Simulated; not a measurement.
**A two-dimensional sheet of ZnSe of the honeycomb type: a line through a two-coordinate scan**

Aim: follow the energy of a two-dimensional sheet of ZnSe of the honeycomb type (2 atoms in the cell) along one coordinate, buckling: height of Zn1 above Se2, with the other held at lattice constant a of the sheet (both vectors scaled alike) = 4.073 Å.

Computed with an electronic-structure code (DFT PBE+D3(BJ), scalar-relativistic, plane waves, PAW, unless a step's input says otherwise).

29 further runs of the same task are left out: 29 set aside as unsound or not needed.

### 1 The system as given

The structure is hexagonal, space group P-6m2 (No. 187). Conventional cell: a = 4.073 Å, b = 4.073 Å, c = 28.000 Å, α = 90.00°, β = 90.00°, γ = 120.00°. Around Zn (site symmetry -6m2) lie 3 Se at 2.35 Å. Around Se (site symmetry -6m2) lie 3 Zn at 2.35 Å.

Coordinates:

```cif
data_structure
_symmetry_space_group_name_H-M 'P-6m2'
_symmetry_Int_Tables_number 187
_cell_length_a 4.0730
_cell_length_b 4.0730
_cell_length_c 28.0000
_cell_angle_alpha 90.000
_cell_angle_beta 90.000
_cell_angle_gamma 120.000
_cell_volume 402.27
loop_
_atom_site_label
_atom_site_type_symbol
_atom_site_symmetry_multiplicity
_atom_site_Wyckoff_symbol
_atom_site_fract_x
_atom_site_fract_y
_atom_site_fract_z
_atom_site_occupancy
Zn1 Zn 1 d 0.33333 0.66667 0.50000 1
Se1 Se 1 f 0.66667 0.33333 0.50000 1
```

This is the geometry of the first run shown, built on a cell relaxed beforehand with the same method.

### 2 What is varied

Atoms count from 1 in the order of the input.

The lattice constant and the buckling of a sheet are varied, nothing relaxed.

- lattice constant a of the sheet (both vectors scaled alike): 8 values from 3.811 to 4.269 Å
- buckling: height of Zn1 above Se2: 8 values from 0.000 to 1.000 Å

Nothing else is relaxed. Points are written as (first, second).

### 3 Grid point (4.073 Å, 0.000 Å)

Along c the cell is not periodic, so the sheet has no images above or below.

input.yaml

```yaml
crystal:
  lattice:
    - [4.073, 0.0, 0.0]
    - [-2.0365, 3.5273214696, 0.0]
    - [0.0, 0.0, 28.0]
  atoms:
    - { symbol: Zn, position: [0.3333333333, 0.6666666667, 0.5] }
    - { symbol: Se, position: [0.6666666667, 0.3333333333, 0.5] }
  periodic: [true, true, false]
basis:
  ecutwfc: 420
kpoints:
  mp_grid: { grid: [9, 9, 1] }
hamiltonian:
  xc: pbe
  pseudopotentials: { kind: paw, paw: { folder: soft_1 } }
  dispersion: d3bj
scf:
  occupations: { method: gaussian, width: 0.02 }
output:
  forces: true
  stress: true
  eigenvalues: true
```

The run is started by

```console
$ dft run input.yaml --threads 1 --pin off --max-ram 3072MiB --backend cpu --events-out ev --progress --plain --runs-dir out
```

Log:

```text
Warning: RAYON_NUM_THREADS=1 ignored (pool sized by the plan → 1); use --threads N
Engine: dft, x86_64-unknown-linux-gnu
Pseudopotentials: kind: paw
Pseudopotential: Zn, paw, valence charge 12, recommended cutoff 420 eV (normal), <dir>
Pseudopotential: Se, paw, valence charge 16, recommended cutoff 420 eV (normal), <dir>
Functional definition: PBE
  parameter kappa = 0.804
  parameter beta = 0.06672455060314922
  exchange = pbe_x(kappa = kappa, mu = beta*pi^2/3)
  correlation = pbe_c(beta = beta)
Crystal: 2 atoms, lattice volume = 402.270 Å³
Basis set: ecut = 420 eV, 7857 PW (Γ), exchange–correlation on 60×60×384 points (8 copies of the dense FFT grid, shifted against one another)
Bands: 18, of which v1, the nominal top of the filled ones, is band 14 counted from 1 (13 counted from 0)
Symmetry: 12 space group operations
Space group: P-6m2 (ITA 187), of the structure as read, at distance tolerance 7.4e-5 Å
k-points: 12 of 81 (time reversal used)
Non-local potential: Zn, projectors of the file, l = 0: 2, l = 1: 2, l = 2: 3, l = 3: 1
Non-local potential: Se, projectors of the file, l = 0: 2, l = 1: 2, l = 2: 3, l = 3: 1
PAW form: soft (Blöchl's): semilocal exchange-correlation on the pseudo side does not see the compensation charge
PAW one-centre angular grid: Zn, 590 points (default); XC on 64 Gauss nodes
PAW one-centre angular grid: Se, 590 points (default); XC on 64 Gauss nodes
Initial density: superposition of atomic densities (neutral atoms: chi_scale 0, normalization atom)
Initial wavefunctions: pseudopotential atomic-orbital guess
Functional: x = pbe(κ = 0.804, μ = 0.2195149727645171), c = pbe(β = 0.06672455060314922)
SCF iter   1: F=—  HF=-8789.777960 eV  |F-HF|=—  |Δ(HF+E_count)|=         —  Δρ=1.43e-2  dr2=1.42e0  ethr=3.10e-3  ⟨swp⟩=10.9  Hψ=1583  notcnv=0
preconditioner: auto → none  [insulator: Δε(μ)=2.180 eV  Ē_g=10.525 eV  σ=0.020 eV  W_gap=1.00  n_scr=14 (ndim 8)  ℏωp=7.9 eV  f_vac=0.833  D(μ)=0.00/eV (n_scr^D=0)  ε∞_Penn≈1.6]
SCF iter   2: F=—  HF=-8789.411653 eV  |F-HF|=—  |Δ(HF+E_count)|=   3.66e-1  Δρ=1.09e-2  dr2=2.44e-1  ethr=3.10e-3  ⟨swp⟩=3.8  Hψ=535  notcnv=0
SCF iter   3: F=—  HF=-8789.331969 eV  |F-HF|=—  |Δ(HF+E_count)|=   7.97e-2  Δρ=2.92e-3  dr2=2.90e-2  ethr=8.73e-4  ⟨swp⟩=3.3  Hψ=560  notcnv=0
SCF iter   4: F=—  HF=-8789.330049 eV  |F-HF|=—  |Δ(HF+E_count)|=   1.92e-3  Δρ=1.66e-3  dr2=5.55e-3  ethr=1.03e-4  ⟨swp⟩=2.7  Hψ=558  notcnv=0
SCF iter   5: F=—  HF=-8789.329605 eV  |F-HF|=—  |Δ(HF+E_count)|=   4.44e-4  Δρ=3.43e-4  dr2=2.32e-4  ethr=1.98e-5  ⟨swp⟩=3.2  Hψ=495  notcnv=0
SCF iter   6: F=—  HF=-8789.329675 eV  |F-HF|=—  |Δ(HF+E_count)|=   7.03e-5  Δρ=7.31e-5  dr2=1.08e-5  ethr=8.30e-7  ⟨swp⟩=2.1  Hψ=382  notcnv=0
SCF iter   7: F=—  HF=-8789.329705 eV  |F-HF|=—  |Δ(HF+E_count)|=   2.97e-5  Δρ=3.01e-5  dr2=2.25e-6  ethr=3.85e-8  ⟨swp⟩=3.3  Hψ=461  notcnv=0
SCF iter   8: F=—  HF=-8789.329702 eV  |F-HF|=—  |Δ(HF+E_count)|=   2.74e-6  Δρ=1.06e-5  dr2=2.77e-7  ethr=8.02e-9  ⟨swp⟩=2.2  Hψ=397  notcnv=0
SCF iter   9: F=-8789.329702 eV  HF=-8789.329702 eV  |F-HF|=2.02e-8  |Δ(HF+E_count)|=   4.58e-7  Δρ=1.74e-6  dr2=7.02e-9  ethr=3.57e-10  ⟨swp⟩=10.1  Hψ=1284  notcnv=0
SCF 1 converged in 9 iterations: F = -8789.329702 eV  dr2 = 7.02e-9
SCF converged after 9 iterations
Free energy (F): -8789.329702 eV
Harris-Foulkes:  -8789.329702 eV  (|F-HF|=2.02e-8)
Internal energy: -8789.329702 eV  (E = F + TS)
E sigma→0 (E₀):  -8789.329702 eV
Fermi energy:    -5.048424 eV
--- Per-component energies (eV) ---
  E_band       = -723.044625
  E_kinetic    = 257.432778
  E_local      = -36454.174254  (includes V_loc(G=0)·N_el)
  E_nonlocal   = 465.623857
  E_hartree    = 17878.295510
  E_xc         = -162.745924
  E_vxc        = -140.233997  (∫ρ·V_xc dr)
  E_paw        = -4027.921169  (= ΣΔE_a)
  E_vpaw       = -608.288001  (= ΣTr[D̂ρ^β])
  E_aug_tail   = -0.000639  (compensation charges beyond the density's cutoff)
  E_ewald      = 13254.430893
  E_disp       = -0.270753  (pairwise vdW)
  E_smearing   = -0.000000  (= −TS)
  E_closure    = -0.000000  (closes the sum)
  Σ components = -8789.329702   (vs F -8789.329702, Δ=0.00e0)
--- Forces (eV/Å), atoms counted from 1 ---
  atom   1  Zn     0.00000000     0.00000000    -0.00000000
  atom   2  Se    -0.00000000    -0.00000000    -0.00000000
  max |Σ_I F_I| component: 1.30e-16 eV/Å
--- 2D stress c σ (N/m, compression-positive) ---
        0.139886       0.000000       0.000000
       -0.000000       0.139886       0.000000
        0.000000       0.000000       0.000000
  P = ½ c Tr σ = 0.1399 N/m
--- Band table (eV; the first three rows and the last of 12) ---
  k-point 0: bands = ["-52.2244", "-52.2244", "-52.1130", "-52.1130", "-52.0830", "-18.2144", "-12.3318", "-12.3318", "-11.8625", "-11.8625", "-11.7681", "-7.3782", "-5.9911", "-5.9911", "-4.1522", "-0.6625 (-0.6628°)", "-0.3819", "0.3829"]
  k-point 1: bands = ["-52.2245", "-52.2244", "-52.1131", "-52.1130", "-52.0829", "-18.1520", "-12.3298", "-12.3039", "-11.8756", "-11.8638", "-11.7639", "-7.2629", "-6.9100", "-6.1936", "-3.3068", "-0.5132 (-0.5135°)", "-0.3113", "0.4574"]
  k-point 2: bands = ["-52.2245", "-52.2244", "-52.1131", "-52.1131", "-52.0828", "-17.9859", "-12.3097", "-12.2299", "-11.9073", "-11.8670", "-11.7533", "-8.2589", "-6.9457", "-6.6493", "-2.4308", "-0.3472 (-0.3472°)", "-0.2118", "0.7660"]
  k-point 11: bands = ["-52.2246", "-52.2244", "-52.1131", "-52.1131", "-52.0826", "-17.5351", "-12.1522", "-12.0149", "-11.9597", "-11.8911", "-11.5902", "-10.0251", "-8.8107", "-5.9448", "-1.4668", "0.3132", "1.2866", "2.4452"]
  ° read free of the cell's end (the report's vacuum.weakly_bound_levels)
```

Wall time 6.8 s (1 thread of Intel Xeon Platinum 8488C (Sapphire Rapids), shared host); peak memory 0.55 GiB.

Read from this run: gap on the mesh 1.79 eV; ionisation potential 5.94 eV; electron affinity 4.15 eV.

### 4 Point (4.073 Å, 0.143 Å)

input.yaml: that of step 3 with these lines changed.

```diff
@@ -6,4 +6,4 @@
   atoms:
-    - { symbol: Zn, position: [0.3333333333, 0.6666666667, 0.5] }
-    - { symbol: Se, position: [0.6666666667, 0.3333333333, 0.5] }
+    - { symbol: Zn, position: [0.3333333333, 0.6666666667, 0.5025535714] }
+    - { symbol: Se, position: [0.6666666667, 0.3333333333, 0.4974464286] }
   periodic: [true, true, false]
```

The run is started by

```console
$ dft run input.yaml --threads 1 --pin off --max-ram 3072MiB --backend cpu --events-out ev --progress --plain --runs-dir out
```

Log:

```text
Warning: RAYON_NUM_THREADS=1 ignored (pool sized by the plan → 1); use --threads N
[... 9 set-up lines as earlier in the session ...]
Crystal: 2 atoms, lattice volume = 402.270 Å³
Basis set: ecut = 420 eV, 7857 PW (Γ), exchange–correlation on 60×60×384 points (8 copies of the dense FFT grid, shifted against one another)
Bands: 18, of which v1, the nominal top of the filled ones, is band 14 counted from 1 (13 counted from 0)
Symmetry: 6 space group operations
Space group: P3m1 (ITA 156), of the structure as read, at distance tolerance 7.4e-5 Å
k-points: 12 of 81 (time reversal used)
[... 8 set-up lines as earlier in the session ...]
SCF iter   1: F=—  HF=-8789.780038 eV  |F-HF|=—  |Δ(HF+E_count)|=         —  Δρ=1.42e-2  dr2=1.44e0  ethr=3.10e-3  ⟨swp⟩=10.8  Hψ=1583  notcnv=0
preconditioner: auto → none  [insulator: Δε(μ)=2.186 eV  Ē_g=10.507 eV  σ=0.020 eV  W_gap=1.00  n_scr=14 (ndim 8)  ℏωp=7.9 eV  f_vac=0.832  D(μ)=0.00/eV (n_scr^D=0)  ε∞_Penn≈1.6]
SCF iter   2: F=—  HF=-8789.423205 eV  |F-HF|=—  |Δ(HF+E_count)|=   3.57e-1  Δρ=1.09e-2  dr2=2.89e-1  ethr=3.10e-3  ⟨swp⟩=3.8  Hψ=540  notcnv=0
SCF iter   3: F=—  HF=-8789.334745 eV  |F-HF|=—  |Δ(HF+E_count)|=   8.85e-2  Δρ=2.96e-3  dr2=3.45e-2  ethr=1.03e-3  ⟨swp⟩=3.7  Hψ=578  notcnv=0
SCF iter   4: F=—  HF=-8789.332047 eV  |F-HF|=—  |Δ(HF+E_count)|=   2.70e-3  Δρ=1.51e-3  dr2=7.26e-3  ethr=1.23e-4  ⟨swp⟩=3.4  Hψ=594  notcnv=0
SCF iter   5: F=—  HF=-8789.331549 eV  |F-HF|=—  |Δ(HF+E_count)|=   4.98e-4  Δρ=5.33e-4  dr2=8.79e-4  ethr=2.59e-5  ⟨swp⟩=4.6  Hψ=472  notcnv=0
SCF iter   6: F=—  HF=-8789.331566 eV  |F-HF|=—  |Δ(HF+E_count)|=   1.71e-5  Δρ=1.23e-4  dr2=2.89e-4  ethr=3.14e-6  ⟨swp⟩=3.2  Hψ=493  notcnv=0
SCF iter   7: F=—  HF=-8789.331496 eV  |F-HF|=—  |Δ(HF+E_count)|=   6.99e-5  Δρ=5.21e-5  dr2=5.13e-6  ethr=1.03e-6  ⟨swp⟩=2.8  Hψ=347  notcnv=0
SCF iter   8: F=—  HF=-8789.331517 eV  |F-HF|=—  |Δ(HF+E_count)|=   2.07e-5  Δρ=2.15e-5  dr2=1.15e-6  ethr=1.83e-8  ⟨swp⟩=2.8  Hψ=440  notcnv=0
SCF iter   9: F=—  HF=-8789.331515 eV  |F-HF|=—  |Δ(HF+E_count)|=   1.58e-6  Δρ=8.43e-6  dr2=1.80e-7  ethr=4.12e-9  ⟨swp⟩=2.5  Hψ=422  notcnv=0
SCF iter  10: F=-8789.331515 eV  HF=-8789.331515 eV  |F-HF|=1.52e-8  |Δ(HF+E_count)|=   3.62e-7  Δρ=1.62e-6  dr2=6.61e-9  ethr=3.57e-10  ⟨swp⟩=10.6  Hψ=1284  notcnv=0
SCF 1 converged in 10 iterations: F = -8789.331515 eV  dr2 = 6.61e-9
SCF converged after 10 iterations
Free energy (F): -8789.331515 eV
Harris-Foulkes:  -8789.331515 eV  (|F-HF|=1.52e-8)
Internal energy: -8789.331515 eV  (E = F + TS)
E sigma→0 (E₀):  -8789.331515 eV
Fermi energy:    -5.033634 eV
--- Per-component energies (eV) ---
  E_band       = -722.415977
  E_kinetic    = 257.327488
  E_local      = -36435.421404  (includes V_loc(G=0)·N_el)
  E_nonlocal   = 465.645048
  E_hartree    = 17869.251042
  E_xc         = -162.701627
  E_vxc        = -140.173458  (∫ρ·V_xc dr)
  E_paw        = -4027.925399  (= ΣΔE_a)
  E_vpaw       = -608.297980  (= ΣTr[D̂ρ^β])
  E_aug_tail   = -0.000639  (compensation charges beyond the density's cutoff)
  E_ewald      = 13244.764615
  E_disp       = -0.270639  (pairwise vdW)
  E_smearing   = -0.000000  (= −TS)
  E_closure    = -0.000000  (closes the sum)
  Σ components = -8789.331515   (vs F -8789.331515, Δ=0.00e0)
--- Forces (eV/Å), atoms counted from 1 ---
  atom   1  Zn     0.00000000     0.00000000     0.01979015
  atom   2  Se    -0.00000000    -0.00000000    -0.01978074
  max |Σ_I F_I| component: 9.42e-6 eV/Å
--- 2D stress c σ (N/m, compression-positive) ---
        0.049305       0.000000       0.000000
        0.000000       0.049305       0.000000
        0.000000       0.000000       0.000000
  P = ½ c Tr σ = 0.0493 N/m
--- Band table (eV; the first three rows and the last of 12) ---
  k-point 0: bands = ["-52.2062", "-52.2062", "-52.0985", "-52.0985", "-52.0693", "-18.1829", "-12.2953", "-12.2953", "-11.8379", "-11.8379", "-11.7523", "-7.3821", "-5.9643", "-5.9643", "-4.1190", "-0.7757 (-0.7760°)", "-0.2826", "0.2404"]
  k-point 1: bands = ["-52.2063", "-52.2062", "-52.0985", "-52.0985", "-52.0692", "-18.1209", "-12.2932", "-12.2680", "-11.8512", "-11.8391", "-11.7467", "-7.2845", "-6.8602", "-6.1647", "-3.2843", "-0.6427 (-0.6431°)", "-0.1932", "0.3584"]
  k-point 2: bands = ["-52.2063", "-52.2062", "-52.0985", "-52.0985", "-52.0692", "-17.9557", "-12.2732", "-12.1957", "-11.8827", "-11.8420", "-11.7334", "-8.2366", "-6.9389", "-6.6158", "-2.4201", "-0.5150 (-0.5150°)", "-0.0507", "0.6307"]
  k-point 11: bands = ["-52.2064", "-52.2062", "-52.0985", "-52.0985", "-52.0690", "-17.5080", "-12.1147", "-11.9874", "-11.9321", "-11.8674", "-11.5622", "-10.0013", "-8.7646", "-5.9485", "-1.5348", "0.4055", "1.2455", "2.4198"]
  ° read free of the cell's end (the report's vacuum.weakly_bound_levels)
```

It took 7.2 s on 1 thread of Intel Xeon Platinum 8488C (Sapphire Rapids), shared host; peak memory 0.55 GiB.

Read from this run: gap on the mesh 1.83 eV; ionisation potential 5.80 eV (top face), 6.10 eV (bottom face); electron affinity 3.97 eV (top face), 4.27 eV (bottom face).

### 5 The run at (4.073 Å, 0.286 Å)

input.yaml: that of step 4 with these lines changed.

```diff
@@ -6,4 +6,4 @@
   atoms:
-    - { symbol: Zn, position: [0.3333333333, 0.6666666667, 0.5025535714] }
-    - { symbol: Se, position: [0.6666666667, 0.3333333333, 0.4974464286] }
+    - { symbol: Zn, position: [0.3333333333, 0.6666666667, 0.5051071429] }
+    - { symbol: Se, position: [0.6666666667, 0.3333333333, 0.4948928571] }
   periodic: [true, true, false]
```

The run is started by

```console
$ dft run input.yaml --threads 1 --pin off --max-ram 3072MiB --backend cpu --events-out ev --progress --plain --runs-dir out
```

Log, shortened:

```text
[...]
SCF converged after 10 iterations
Free energy (F): -8789.332334 eV
[...]
E sigma→0 (E₀):  -8789.332334 eV
Fermi energy:    -4.954450 eV
[...]
--- Forces (eV/Å), atoms counted from 1 ---
  atom   1  Zn     0.00000000     0.00000000    -0.02327756
  atom   2  Se     0.00000000    -0.00000000     0.02328943
[...]
--- 2D stress c σ (N/m, compression-positive) ---
       -0.208957       0.000000       0.000000
        0.000000      -0.208957       0.000000
        0.000000       0.000000       0.000000
  P = ½ c Tr σ = -0.2090 N/m
--- Band table (eV; the first three rows and the last of 12) ---
  k-point 0: bands = ["-52.1526", "-52.1526", "-52.0553", "-52.0553", "-52.0287", "-18.0900", "-12.1902", "-12.1902", "-11.7662", "-11.7662", "-11.7054", "-7.3951", "-5.8858", "-5.8858", "-4.0233", "-0.9746 (-0.9749°)", "-0.1314", "0.0844"]
[...]
  ° read free of the cell's end (the report's vacuum.weakly_bound_levels)
```

It took 7.7 s on 1 thread of Intel Xeon Platinum 8488C (Sapphire Rapids), shared host; peak memory 0.56 GiB.

This gives gap on the mesh 1.86 eV; ionisation potential 5.59 eV (top face), 6.19 eV (bottom face); electron affinity 3.72 eV (top face), 4.32 eV (bottom face).

### 6 The run at (4.073 Å, 0.429 Å)

input.yaml: that of step 5 with these lines changed.

```diff
@@ -6,4 +6,4 @@
   atoms:
-    - { symbol: Zn, position: [0.3333333333, 0.6666666667, 0.5051071429] }
-    - { symbol: Se, position: [0.6666666667, 0.3333333333, 0.4948928571] }
+    - { symbol: Zn, position: [0.3333333333, 0.6666666667, 0.5076607143] }
+    - { symbol: Se, position: [0.6666666667, 0.3333333333, 0.4923392857] }
   periodic: [true, true, false]
```

The run is started by

```console
$ dft run input.yaml --threads 1 --pin off --max-ram 3072MiB --backend cpu --events-out ev --progress --plain --runs-dir out
```

Log, shortened:

```text
[...]
SCF converged after 10 iterations
Free energy (F): -8789.319735 eV
[...]
E sigma→0 (E₀):  -8789.319735 eV
Fermi energy:    -4.819660 eV
[...]
--- Forces (eV/Å), atoms counted from 1 ---
  atom   1  Zn     0.00000000     0.00000000    -0.17277601
  atom   2  Se     0.00000000    -0.00000000     0.17278306
[...]
--- 2D stress c σ (N/m, compression-positive) ---
       -0.596943       0.000000       0.000000
        0.000000      -0.596943       0.000000
        0.000000       0.000000       0.000000
  P = ½ c Tr σ = -0.5969 N/m
--- Band table (eV; the first three rows and the last of 12) ---
  k-point 0: bands = ["-52.0668", "-52.0668", "-51.9853", "-51.9853", "-51.9628", "-17.9407", "-12.0291", "-12.0291", "-11.6541", "-11.6541", "-11.6294", "-7.4190", "-5.7605", "-5.7605", "-3.8790", "-1.1868 (-1.1869°)", "-0.1323", "0.0835"]
[...]
  ° read free of the cell's end (the report's vacuum.weakly_bound_levels)
```

Wall time 7.3 s (1 thread of Intel Xeon Platinum 8488C (Sapphire Rapids), shared host); peak memory 0.56 GiB.

This gives gap on the mesh 1.88 eV; ionisation potential 5.32 eV (top face), 6.21 eV (bottom face); electron affinity 3.43 eV (top face), 4.32 eV (bottom face).

### 7 A run with other settings

input.yaml: that of step 6 with these lines changed.

```diff
@@ -12,3 +12,3 @@
 kpoints:
-  mp_grid: { grid: [9, 9, 1] }
+  mp_grids: { grid: [9, 9, 1] }
 hamiltonian:
@@ -19,5 +19,6 @@
   occupations: { method: gaussian, width: 0.02 }
+  max_iter: 50
 output:
   forces: true
+  eigenvalues: true
   stress: true
-  eigenvalues: true
```

The run is started by

```console
$ dft run input.yaml --threads 1 --pin off --max-ram 3072MiB --backend cpu --events-out ev --progress --plain --runs-dir out
```

Log:

```text
Error: YAML parse error: error: line 13 column 3: unknown field `mp_grids`, expected one of mp_grid, list, band_path, initial_grid, further_shifts
  --> <input>:13:3
   |
11 |   ecutwfc: 420
12 | kpoints:
13 |   mp_grids: { grid: [9, 9, 1] }
   |   ^ unknown field `mp_grids`, expected one of mp_grid, list, band_path, initial_grid, further_shifts
14 | hamiltonian:
15 |   xc: pbe
   |
```

Run time: 0.02 s. Hardware: 1 thread of Intel Xeon Platinum 8488C (Sapphire Rapids), shared host; peak memory 0.027 GiB.

### 8 Diagnosis

The program refused the input before any cycle. Its message: «line 13 column 3: unknown field `mp_grids`, expected one of mp_grid, list, band_path, initial_grid, further_shifts»

The suspect setting: kpoints.mp_grids.grid is [9, 9, 1]; kpoints.mp_grid.grid is missing. The parser met a name that isn't among its keywords: a slip in spelling.

What to do: correct the name of the key.

### 9 Point (4.073 Å, 0.571 Å)

input.yaml: that of step 6 with these lines changed.

```diff
@@ -6,4 +6,4 @@
   atoms:
-    - { symbol: Zn, position: [0.3333333333, 0.6666666667, 0.5076607143] }
-    - { symbol: Se, position: [0.6666666667, 0.3333333333, 0.4923392857] }
+    - { symbol: Zn, position: [0.3333333333, 0.6666666667, 0.5101964286] }
+    - { symbol: Se, position: [0.6666666667, 0.3333333333, 0.4898035714] }
   periodic: [true, true, false]
```

The run is started by

```console
$ dft run input.yaml --threads 1 --pin off --max-ram 3072MiB --backend cpu --events-out ev --progress --plain --runs-dir out
```

Log, shortened:

```text
Warning: RAYON_NUM_THREADS=1 ignored (pool sized by the plan → 1); use --threads N
[...]
[... 4 set-up lines as earlier in the session ...]
[...]
Crystal: 2 atoms, lattice volume = 402.270 Å³
Basis set: ecut = 420 eV, 7857 PW (Γ), exchange–correlation on 60×60×384 points (8 copies of the dense FFT grid, shifted against one another)
Bands: 18, of which v1, the nominal top of the filled ones, is band 14 counted from 1 (13 counted from 0)
[... 2 set-up lines as earlier in the session ...]
k-points: 12 of 81 (time reversal used)
[...]
SCF iter   1: F=—  HF=-8789.754642 eV  |F-HF|=—  |Δ(HF+E_count)|=         —  Δρ=1.37e-2  dr2=1.77e0  ethr=3.10e-3  ⟨swp⟩=9.8  Hψ=1557  notcnv=0
[...]
SCF iter  10: F=-8789.277585 eV  HF=-8789.277585 eV  |F-HF|=2.50e-8  |Δ(HF+E_count)|=   7.49e-7  Δρ=1.45e-6  dr2=1.43e-8  ethr=3.57e-10  ⟨swp⟩=8.7  Hψ=1476  notcnv=0
[...]
SCF converged after 10 iterations
Free energy (F): -8789.277585 eV
[...]
E sigma→0 (E₀):  -8789.277585 eV
Fermi energy:    -4.655597 eV
[...]
--- Forces (eV/Å), atoms counted from 1 ---
  atom   1  Zn     0.00000000     0.00000000    -0.44022874
  atom   2  Se     0.00000000    -0.00000000     0.44024591
[...]
--- 2D stress c σ (N/m, compression-positive) ---
       -1.055905       0.000000       0.000000
        0.000000      -1.055905       0.000000
        0.000000       0.000000       0.000000
  P = ½ c Tr σ = -1.0559 N/m
--- Band table (eV; the first three rows and the last of 12) ---
  k-point 0: bands = ["-51.9545", "-51.9545", "-51.8927", "-51.8927", "-51.8755", "-17.7449", "-11.8327", "-11.8327", "-11.5298", "-11.5140", "-11.5140", "-7.4549", "-5.5971", "-5.5971", "-3.7142", "-1.3854 (-1.3855°)", "-0.2782", "0.2212"]
[...]
  ° read free of the cell's end (the report's vacuum.weakly_bound_levels)
```

It took 7.3 s on 1 thread of Intel Xeon Platinum 8488C (Sapphire Rapids), shared host; peak memory 0.55 GiB.

Read from this run: gap on the mesh 1.88 eV; ionisation potential 5.01 eV (top face), 6.18 eV (bottom face); electron affinity 3.13 eV (top face), 4.30 eV (bottom face).

[end of part 1 of 2]
